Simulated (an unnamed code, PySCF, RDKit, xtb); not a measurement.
**Isomers of HfCNOF3, a sample narrowed down**

A sample of isomers of HfCNOF3 is drawn. Aim: find which of them has the lowest free energy at 298.15 K, then its properties. The sample is small against all isomers, and the most stable one of this formula need not be in it. One structure proposed beforehand is put among the starts (marked given), to see whether the search confirms or beats it.

The funnel: GFN2-xTB relaxations, single points with a density functional, relaxations at PBE0-D4/def2-SVP, harmonic vibrations (at GFN2-xTB), and a last energy at a higher level. All values are calculated.

1 further run of the same task is left out (set aside as unsound or not needed).

### Step 1. Candidates

Isomers were drawn by moving bonds and hydrogen atoms under normal valences; this is a sample, not all of them. O–O, O–halogen and N–halogen bonds and N–N–N chains are not drawn. That gives 1 candidate.

```csv
label,SMILES,spin
c142,O=C=[N][Hf]([F])([F])[F],singlet
```

Candidates are built by distance geometry, with a force field where one applies, in up to four conformers (letters a to d). 4 more come from a given structure, shaken or with two atoms exchanged.

### Step 2. Search with GFN2-xTB

All 8 starts are relaxed the same way. One of them, c555 (given structure shaken), in full:

The input, start.xyz:

```xyz
7
c555
C      1.124703    -0.959613     1.283485
F      0.400776     1.769399    -1.851559
F     -2.109266     1.443024     0.345523
F     -2.069749    -0.356279    -1.519576
Hf    -1.108303     0.814401    -0.453266
N      0.294135    -0.614829     0.850974
O      2.338155    -1.961880     2.146982
```

Launch:

```
$ xtb start.xyz --gfn 2 --opt
```

What it wrote (excerpt; [...] marks lines left out):

```text
* xtb version 6.7.1
[...]
          :  # basis functions                  34          :
[...]
          :  # electrons                        40          :
[...]
          :  Hamiltonian                  GFN2-xTB          :
[...]
          :  net charge                          0          :
          :  unpaired electrons                  0          :
[...]
   *** convergence criteria satisfied after 80 iterations ***
[...]
   *** GEOMETRY OPTIMIZATION CONVERGED AFTER 24 ITERATIONS ***
[...]
   *** convergence criteria satisfied after 3 iterations ***
[...]
         ::                     SUMMARY                     ::
         :::::::::::::::::::::::::::::::::::::::::::::::::::::
         :: total energy             -25.122700320200 Eh    ::
         :: gradient norm              0.000774624513 Eh/a0 ::
         :: HOMO-LUMO gap              4.680065385249 eV    ::
         ::.................................................::
         :: SCC energy               -25.278613692271 Eh    ::
         :: -> isotropic ES            0.034886196210 Eh    ::
         :: -> anisotropic ES          0.002385006318 Eh    ::
         :: -> anisotropic XC          0.001709530357 Eh    ::
         :: -> dispersion             -0.003375814813 Eh    ::
         :: repulsion energy           0.155913372071 Eh    ::
         :: add. restraining           0.000000000000 Eh    ::
         :: total charge               0.000000000000 e     ::
         :::::::::::::::::::::::::::::::::::::::::::::::::::::
[...]
        20        2.0000           -0.4811257             -13.0921 (HOMO)
        21                         -0.3091365              -8.4120 (LUMO)
[...]
     #   Z          covCN         q      C6AA      α(0)
     1   6 C        1.828     0.349    23.466     7.826
     2   9 F        0.638    -0.359    13.043     4.262
     3   9 F        0.638    -0.359    13.043     4.262
     4   9 F        0.638    -0.359    13.042     4.262
     5  72 Hf       2.720     1.280   127.480    24.423
     6   7 N        1.656    -0.317    28.826     7.923
     7   8 O        0.856    -0.235    18.650     5.790
[...]
     #   Z sym  total        # sym  WBO       # sym  WBO       # sym  WBO
 ---------------------------------------------------------------------------
     1   6 C    3.952 --     6 N    1.955     7 O    1.920
     2   9 F    1.090 --     5 Hf   0.900
     3   9 F    1.090 --     5 Hf   0.900
     4   9 F    1.090 --     5 Hf   0.900
     5  72 Hf   3.675 --     3 F    0.900     2 F    0.900     4 F    0.900
                             6 N    0.868
     6   7 N    3.410 --     1 C    1.955     5 Hf   0.868     7 O    0.385
     7   8 O    2.353 --     1 C    1.920     6 N    0.385
 ---------------------------------------------------------------------------
[...]
molecular dipole:
                 x           y           z       tot (Debye)
 q only:        0.346      -0.314       0.306
   full:        0.246      -0.228       0.214       1.012
molecular quadrupole (traceless):
[...]
          | TOTAL ENERGY              -25.122700320200 Eh   |
          | GRADIENT NORM               0.000774624513 Eh/α |
          | HOMO-LUMO GAP               4.680065385249 eV   |
           -------------------------------------------------
[...]
```

### Step 3. What the search left

8 of the 8 relaxations converged; 6 ended on a minimum already found. 2 distinct structures remain:

```
label    start                  SMILES after     spin  energy (kcal/mol)
 c655  altered      O=C=[N][Hf]([F])([F])[F]  singlet                0.0
 c268  altered  [N][C][O][Hf]([F])([F])[F] ‡  singlet               25.9
```

‡ marks the bonded skeleton alone, with all bonds drawn single: no Lewis structure was assigned that passes a check against the bond lengths.

### Step 4. Single points on the low minima

A choice of the minima (the low ones first, few conformers of a pattern, up to a cap) and the lowest that fell apart get a single point at r2SCAN-D4/def2-SVP on the tight-binding geometry. The lowest singlets are also tried as triplets at the same geometry (label ending in t). The first, c655:

The input, input.yaml:

```yaml
crystal:
  periodic: [false, false, false]
  atoms:
    - {symbol: C, position_ang: [1.151390, -1.530137, 1.276511]}
    - {symbol: F, position_ang: [0.778838, 1.825770, -1.424760]}
    - {symbol: F, position_ang: [-1.489096, 1.773544, 0.370670]}
    - {symbol: F, position_ang: [-1.387107, -0.036000, -1.884345]}
    - {symbol: Hf, position_ang: [-0.336410, 0.656657, -0.536707]}
    - {symbol: N, position_ang: [0.596078, -0.711492, 0.600594]}
    - {symbol: O, position_ang: [1.687261, -2.316988, 1.927558]}
basis:
  gaussian:
    orbitals: def2-SVP
hamiltonian:
  xc: {name: r2SCAN}
  dispersion: d4
scf:
  lower_state_search: off
output:
  orbitals: {seedname: orbitals}
```

Launch:

```
$ dft run input.yaml --threads 2 --pin off --max-ram 5220MiB --events-out events.jsonl --progress --plain --runs-dir runs
```

What it wrote (excerpt; [...] marks lines left out):

```text
Warning: RAYON_NUM_THREADS=2 ignored (pool sized by the plan → 2); use --threads N
Functional definition: r2SCAN
  name "r2SCAN"
[...]
1231 factors; their error is unknown
[...]
mean field -14024.86813349 eV, -515.4043975088 hartree, gradient 1.2e-6 eV, S^2 0.000000; 0 other end points of the search recorded, 0 dependent functions left out
reference -14024.86815911 eV, -515.4043984500 hartree; 30, 30 occupied and 86, 86 virtual orbitals, 1231 factors
Total energy: -14024.90380996 eV, -515.4057085948 hartree
Checks for a lower state left out: stability, starts, cluster_reference, orbital_swaps, neighbouring_geometries, increment
```

Wall time 1.4 s (2 threads of Intel Xeon 6975P-C (Granite Rapids), shared host).

Relative energies in kcal/mol, each column from its lowest structure that stays in one piece:

| label | SMILES | spin | GFN2-xTB | r2SCAN-D4/def2-SVP |
| --- | --- | --- | --- | --- |
| c655 | O=C=[N][Hf]([F])([F])[F] | singlet | 0.0 | 0.0 |
| c268 | [N][C][O][Hf]([F])([F])[F] ‡ | singlet | 25.9 | 35.4 |
| c655t | O=C=[N][Hf]([F])([F])[F] | triplet | – | 144.4 |
| c268t | [N][C][O][Hf]([F])([F])[F] ‡ | triplet | – | 187.9 |

‡ marks the bonded skeleton alone, with all bonds drawn single: no Lewis structure was assigned that passes a check against the bond lengths.

### Step 5. Refinement at PBE0-D4/def2-SVP

3 candidates are relaxed at PBE0-D4/def2-SVP (chosen among the lowest in one piece, with other spins of them). The first, c655:

The input, input.yaml:

```yaml
basis:
  gaussian: {orbitals: def2-SVP}
crystal:
  periodic: [false, false, false]
  atoms:
    - symbol: C
      position_ang: [1.151390, -1.530137, 1.276511]
    - symbol: F
      position_ang: [0.778838, 1.825770, -1.424760]
    - symbol: F
      position_ang: [-1.489096, 1.773544, 0.370670]
    - symbol: F
      position_ang: [-1.387107, -0.036000, -1.884345]
    - symbol: Hf
      position_ang: [-0.336410, 0.656657, -0.536707]
    - symbol: "N"
      position_ang: [0.596078, -0.711492, 0.600594]
    - symbol: O
      position_ang: [1.687261, -2.316988, 1.927558]
hamiltonian: {xc: {name: PBE0}, dispersion: d4}
scf: {lower_state_search: "off"}
relax: {f_tol: 0.006}
```

Launch:

```
$ dft run input.yaml --threads 2 --pin off --max-ram 5220MiB --events-out events.jsonl --progress --plain --runs-dir runs
```

What it wrote (excerpt; [...] marks lines left out):

```text
Warning: RAYON_NUM_THREADS=2 ignored (pool sized by the plan → 2); use --threads N
[...]
Functional definition: PBE0
  name "PBE0"
[...]
1218 factors; integrals over basis functions are off by at most 2.7e-4 eV
[...]
mean field -14016.70819715 eV, -515.1045253791 hartree, gradient 4.0e-6 eV, S^2 0.000000; 0 other end points of the search recorded, 0 dependent functions left out
[...]
reference -14016.70824945 eV, -515.1045273011 hartree; 30, 30 occupied and 86, 86 virtual orbitals, 1218 factors
relax step   1: F+E_penalty+E_count = -14016.82996849 eV  Δ(F+E_penalty+E_count) = +0.000e0 eV  max|allowed force component| = 1.474e0 eV/Å  Δτ_max = 0.0000 Å  (16 SCF iters, accepted)
[...]
relax step   5: F+E_penalty+E_count = -14017.10278578 eV  Δ(F+E_penalty+E_count) = -1.962e-5 eV  max|allowed force component| = 7.715e-3 eV/Å  Δτ_max = 0.0015 Å  (23 SCF iters, accepted)
[...]
relax step   6: F+E_penalty+E_count = -14017.10278633 eV  Δ(F+E_penalty+E_count) = -5.510e-7 eV  max|allowed force component| = 1.041e-3 eV/Å  Δτ_max = 0.0005 Å  (14 SCF iters, accepted)
Total energy: -14017.10283971 eV, -515.1190282257 hartree
Atom 0 at     1.132221    -1.500651     1.252847 Å, force     0.000191    -0.000495     0.000388 eV/Å
Atom 1 at     0.919287     1.826175    -1.418584 Å, force     0.000038     0.000034    -0.000042 eV/Å
Atom 2 at    -1.514409     1.768567     0.509878 Å, force     0.000097    -0.000072    -0.000128 eV/Å
Atom 3 at    -1.407304    -0.170613    -1.913524 Å, force     0.000015     0.000015    -0.000011 eV/Å
Atom 4 at    -0.371343     0.706960    -0.580043 Å, force    -0.000113    -0.000038     0.000295 eV/Å
Atom 5 at     0.570657    -0.675529     0.567879 Å, force    -0.000643     0.001041    -0.000940 eV/Å
Atom 6 at     1.671844    -2.293556     1.911068 Å, force     0.000414    -0.000485     0.000439 eV/Å
Dipole moment:    -0.023708     0.035087    -0.029142 e Å
Checks for a lower state left out: stability, starts, cluster_reference, orbital_swaps, neighbouring_geometries, increment
```

Wall time 11 s (2 threads of Intel Xeon 6975P-C (Granite Rapids), shared host).

Energy change by step (eV): 0.0000, -0.2563, -0.2715, -0.2728, -0.2728, -0.2728.

After the run. Bond lengths: F2–Hf5 1.903 Å, F3–Hf5 1.903 Å, F4–Hf5 1.903 Å, C1–N6 1.211 Å, Hf5–N6 2.029 Å, C1–O7 1.163 Å. Angles: F2–Hf5–F3 109.4°, F2–Hf5–F4 109.4°, F2–Hf5–N6 109.6°, F3–Hf5–F4 109.4°, F3–Hf5–N6 109.6°, F4–Hf5–N6 109.6°, C1–N6–Hf5 180.0°, N6–C1–O7 180.0°.

### Step 6. After refinement

```csv
label,spin,r2SCAN-D4/def2-SVP (kcal/mol),"PBE0-D4/def2-SVP, relaxed (kcal/mol)",time
c655,singlet,0.0,0.0,11 s
c268,singlet,35.4,27.7,9 s
c655t,triplet,144.4,112.1,2.6 min
```

c655: Bond lengths: F2–Hf5 1.903 Å, F3–Hf5 1.903 Å, F4–Hf5 1.903 Å, C1–N6 1.211 Å, Hf5–N6 2.029 Å, C1–O7 1.163 Å. Angles: F2–Hf5–F3 109.4°, F2–Hf5–F4 109.4°, F2–Hf5–N6 109.6°, F3–Hf5–F4 109.4°, F3–Hf5–N6 109.6°, F4–Hf5–N6 109.6°, C1–N6–Hf5 180.0°, N6–C1–O7 180.0°.

c268: Bond lengths: F2–Hf5 1.897 Å, F3–Hf5 1.897 Å, F4–Hf5 1.897 Å, C1–N6 1.162 Å, C1–O7 1.268 Å, Hf5–O7 1.973 Å. Angles: F2–Hf5–F3 108.9°, F2–Hf5–F4 108.9°, F2–Hf5–O7 110.0°, F3–Hf5–F4 108.9°, F3–Hf5–O7 110.0°, F4–Hf5–O7 110.0°, N6–C1–O7 180.0°, C1–O7–Hf5 180.0°.

c655t: Bond lengths: F2–Hf5 1.911 Å, F3–Hf5 1.917 Å, F4–Hf5 1.976 Å, C1–N6 1.225 Å, Hf5–N6 2.362 Å, C1–O7 1.163 Å. Angles: F2–Hf5–F3 111.3°, F2–Hf5–F4 109.0°, F2–Hf5–N6 153.4°, F3–Hf5–F4 136.5°, F3–Hf5–N6 85.6°, F4–Hf5–N6 64.2°, C1–N6–Hf5 153.9°, N6–C1–O7 178.4°.

### Step 7. Harmonic analysis of the finalists

The lowest few in one piece go on as finalists. In this search the thermal terms come from GFN2-xTB at its own nearest minimum. The first, c655:

The input, start.xyz:

```xyz
7
c655
C      1.132221    -1.500651     1.252847
F      0.919287     1.826175    -1.418584
F     -1.514409     1.768567     0.509878
F     -1.407304    -0.170613    -1.913524
Hf    -0.371343     0.706960    -0.580043
N      0.570657    -0.675529     0.567879
O      1.671844    -2.293556     1.911068
```

Launch:

```
$ xtb start.xyz --gfn 2 --ohess tight
```

What it wrote (excerpt; [...] marks lines left out):

```text
* xtb version 6.7.1
[...]
          :  # basis functions                  34          :
[...]
          :  # electrons                        40          :
[...]
          :  Hamiltonian                  GFN2-xTB          :
[...]
          :  net charge                          0          :
          :  unpaired electrons                  0          :
[...]
   *** convergence criteria satisfied after 20 iterations ***
[...]
   *** GEOMETRY OPTIMIZATION CONVERGED AFTER 8 ITERATIONS ***
[...]
   *** convergence criteria satisfied after 3 iterations ***
[...]
         ::                     SUMMARY                     ::
         :::::::::::::::::::::::::::::::::::::::::::::::::::::
         :: total energy             -25.122704492283 Eh    ::
         :: gradient norm              0.000136727922 Eh/a0 ::
         :: HOMO-LUMO gap              4.680525115965 eV    ::
         ::.................................................::
         :: SCC energy               -25.278867319085 Eh    ::
         :: -> isotropic ES            0.034887557488 Eh    ::
         :: -> anisotropic ES          0.002386247790 Eh    ::
         :: -> anisotropic XC          0.001702810276 Eh    ::
         :: -> dispersion             -0.003375730807 Eh    ::
         :: repulsion energy           0.156162826802 Eh    ::
         :: add. restraining           0.000000000000 Eh    ::
         :: total charge              -0.000000000000 e     ::
         :::::::::::::::::::::::::::::::::::::::::::::::::::::
[...]
        20        2.0000           -0.4811383             -13.0924 (HOMO)
        21                         -0.3091321              -8.4119 (LUMO)
[...]
     #   Z          covCN         q      C6AA      α(0)
     1   6 C        1.828     0.349    23.465     7.826
     2   9 F        0.638    -0.359    13.043     4.262
     3   9 F        0.638    -0.359    13.043     4.262
     4   9 F        0.638    -0.359    13.043     4.262
     5  72 Hf       2.721     1.280   127.478    24.423
     6   7 N        1.656    -0.317    28.828     7.923
     7   8 O        0.856    -0.235    18.651     5.790
[...]
          | TOTAL ENERGY              -25.122704492283 Eh   |
          | TOTAL ENTHALPY            -25.095194642348 Eh   |
          | TOTAL FREE ENERGY         -25.141203994176 Eh   |
          | GRADIENT NORM               0.000137152516 Eh/α |
[...]
```

### Step 8. Thermal terms of the finalists

As xtb prints them, at 298.15 K, with its own treatment of low modes:

| label | SMILES | spin | lowest mode (cm⁻¹) | zero-point (kcal/mol) | G − E (kcal/mol) |
| --- | --- | --- | --- | --- | --- |
| c655 | O=C=[N][Hf]([F])([F])[F] | singlet | 41 | 10.8 | -11.6 |
| c268 | [N][C][O][Hf]([F])([F])[F] ‡ | singlet | 52i | 10.2 | -11.1 |
| c655t | O=C=[N][Hf]([F])([F])[F] | triplet | 9 | 9.8 | -14.2 |

‡ marks the bonded skeleton alone, with all bonds drawn single: no Lewis structure was assigned that passes a check against the bond lengths.

c268 keeps an imaginary mode, so the thermal terms were not taken at a true minimum.

### Step 9. Energies at the top level

Single points at CCSD(T)/def2-SVP on the refined geometries decide the order.

c655, CCSD(T)/def2-SVP:

The input, input.yaml:

```yaml
crystal:
  periodic: [false, false, false]
  atoms:
    - {symbol: C, position_ang: [1.132221, -1.500651, 1.252847]}
    - {symbol: F, position_ang: [0.919287, 1.826175, -1.418584]}
    - {symbol: F, position_ang: [-1.514409, 1.768567, 0.509878]}
    - {symbol: F, position_ang: [-1.407304, -0.170613, -1.913524]}
    - {symbol: Hf, position_ang: [-0.371343, 0.706960, -0.580043]}
    - {symbol: "N", position_ang: [0.570657, -0.675529, 0.567879]}
    - {symbol: O, position_ang: [1.671844, -2.293556, 1.911068]}
basis:
  gaussian:
    orbitals: def2-SVP
correlation:
  method: ccsd_t
  frozen_orbitals: {C: 1, F: 1, "N": 1, O: 1, Hf: 0}
```

Launch:

```
$ dft run input.yaml --threads 2 --pin off --max-ram 5220MiB --events-out events.jsonl --progress --plain --runs-dir runs
```

What it wrote (excerpt; [...] marks lines left out):

```text
Warning: RAYON_NUM_THREADS=2 ignored (pool sized by the plan → 2); use --threads N
Functional definition: HF
  name "HF"
[...]
1116 factors; integrals over basis functions are off by at most 5.5e-4 eV
[...]
mean field -13957.63575537 eV, -512.9336531844 hartree, gradient 1.3e-6 eV, S^2 0.000000; 0 other end points of the search recorded, 0 dependent functions left out
6 core orbitals not correlated: weight in the atoms' cores, before any rotation towards them, 1.000 or more for the frozen orbitals, at most 0.000 for the correlated occupied ones
reference -13957.63575537 eV, -512.9336531844 hartree; 24, 24 occupied and 86, 86 virtual orbitals, 1116 factors
second order -33.57625338 eV of doubles, -0.00000000 eV of singles
cycle   1  -32.26161914 eV  change     1.3e0 eV  update   1.9e-1
[...]
cycle   9  -33.43556868 eV  change    2.8e-5 eV  update   2.7e-5
perturbative correction -1.00246587 eV, -0.0368399413 hartree
Total energy: -13992.07378992 eV, -514.1992276113 hartree
```

Wall time 16 s (2 threads of Intel Xeon 6975P-C (Granite Rapids), shared host); peak memory 0.8 GiB.

### Step 10. c655 at MP2/def2-TZVPP

The input, input.yaml:

```yaml
crystal:
  periodic: [false, false, false]
  atoms:
    - symbol: C
      position_ang: [1.132221, -1.500651, 1.252847]
    - symbol: F
      position_ang: [0.919287, 1.826175, -1.418584]
    - symbol: F
      position_ang: [-1.514409, 1.768567, 0.509878]
    - symbol: F
      position_ang: [-1.407304, -0.170613, -1.913524]
    - symbol: Hf
      position_ang: [-0.371343, 0.706960, -0.580043]
    - symbol: N
      position_ang: [0.570657, -0.675529, 0.567879]
    - symbol: O
      position_ang: [1.671844, -2.293556, 1.911068]
basis:
  gaussian: {orbitals: def2-TZVPP}
correlation: {method: mp2, frozen_orbitals: {C: 1, F: 1, "N": 1, O: 1, Hf: 0}}
```

Launch:

```
$ dft run input.yaml --threads 2 --pin off --max-ram 5220MiB --events-out events.jsonl --progress --plain --runs-dir runs
```

What it wrote:

```text
Warning: RAYON_NUM_THREADS=2 ignored (pool sized by the plan → 2); use --threads N
[... 2 set-up lines as earlier in the session ...]
  exchange = exact_x
  correlation = 0
1591 factors; integrals over basis functions are off by at most 6.0e-4 eV
mean field evaluation 1: about -13966.5795 eV, gradient 6.6e1 eV
mean field evaluation 2: about -13966.8279 eV, gradient 6.6e1 eV
mean field evaluation 4: about -13973.9340 eV, gradient 3.5e0 eV
mean field evaluation 8: about -13974.0051 eV, gradient 4.7e-1 eV
mean field evaluation 16: about -13974.0058 eV, gradient 1.0e-6 eV
mean field -13974.00575113 eV, -513.5352394329 hartree, gradient 1.0e-6 eV, S^2 0.000000; 0 other end points of the search recorded, 0 dependent functions left out
6 core orbitals not correlated: weight in the atoms' cores, before any rotation towards them, 1.000 or more for the frozen orbitals, at most 0.000 for the correlated occupied ones
reference -13974.00575113 eV, -513.5352394329 hartree; 24, 24 occupied and 212, 212 virtual orbitals, 1591 factors
second order -44.22892617 eV of doubles, -0.00000000 eV of singles
Total energy: -14018.23467730 eV, -515.1606224902 hartree
```

Run time: 3.9 s. Hardware: 2 threads of Intel Xeon 6975P-C (Granite Rapids), shared host; peak memory 0.59 GiB.

### Step 11. c268 at CCSD(T)/def2-SVP

The input, input.yaml:

```yaml
crystal:
  periodic: [false, false, false]
  atoms:
    - {symbol: C, position_ang: [1.208177, -1.322894, 1.179500]}
    - {symbol: F, position_ang: [0.468725, 2.015935, -1.391145]}
    - {symbol: F, position_ang: [-1.925489, 1.507843, 0.490111]}
    - {symbol: F, position_ang: [-1.490894, -0.296209, -1.976898]}
    - {symbol: Hf, position_ang: [-0.617440, 0.676045, -0.602606]}
    - {symbol: "N", position_ang: [1.863059, -2.039827, 1.818023]}
    - {symbol: O, position_ang: [0.493855, -0.540882, 0.483016]}
basis:
  gaussian:
    orbitals: def2-SVP
correlation:
  method: ccsd_t
  frozen_orbitals: {C: 1, F: 1, "N": 1, O: 1, Hf: 0}
```

Launch:

```
$ dft run input.yaml --threads 2 --pin off --max-ram 5220MiB --events-out events.jsonl --progress --plain --runs-dir runs
```

What it wrote (excerpt; [...] marks lines left out):

```text
Warning: RAYON_NUM_THREADS=2 ignored (pool sized by the plan → 2); use --threads N
[... 2 set-up lines as earlier in the session ...]
[...]
1118 factors; integrals over basis functions are off by at most 7.4e-4 eV
[...]
mean field -13956.57604244 eV, -512.8947094526 hartree, gradient 2.8e-6 eV, S^2 0.000000; 0 other end points of the search recorded, 0 dependent functions left out
6 core orbitals not correlated: weight in the atoms' cores, before any rotation towards them, 1.000 or more for the frozen orbitals, at most 0.000 for the correlated occupied ones
reference -13956.57604244 eV, -512.8947094526 hartree; 24, 24 occupied and 86, 86 virtual orbitals, 1118 factors
second order -33.61575371 eV of doubles, -0.00000000 eV of singles
cycle   1  -32.41419524 eV  change     1.2e0 eV  update   1.8e-1
[...]
cycle   9  -33.57466621 eV  change    1.1e-5 eV  update   3.7e-5
perturbative correction -0.95124867 eV, -0.0349577437 hartree
Total energy: -13991.10195731 eV, -514.1635134218 hartree
```

Wall time 16 s (2 threads of Intel Xeon 6975P-C (Granite Rapids), shared host); peak memory 0.8 GiB.

(Continued in part 2 of 2.)
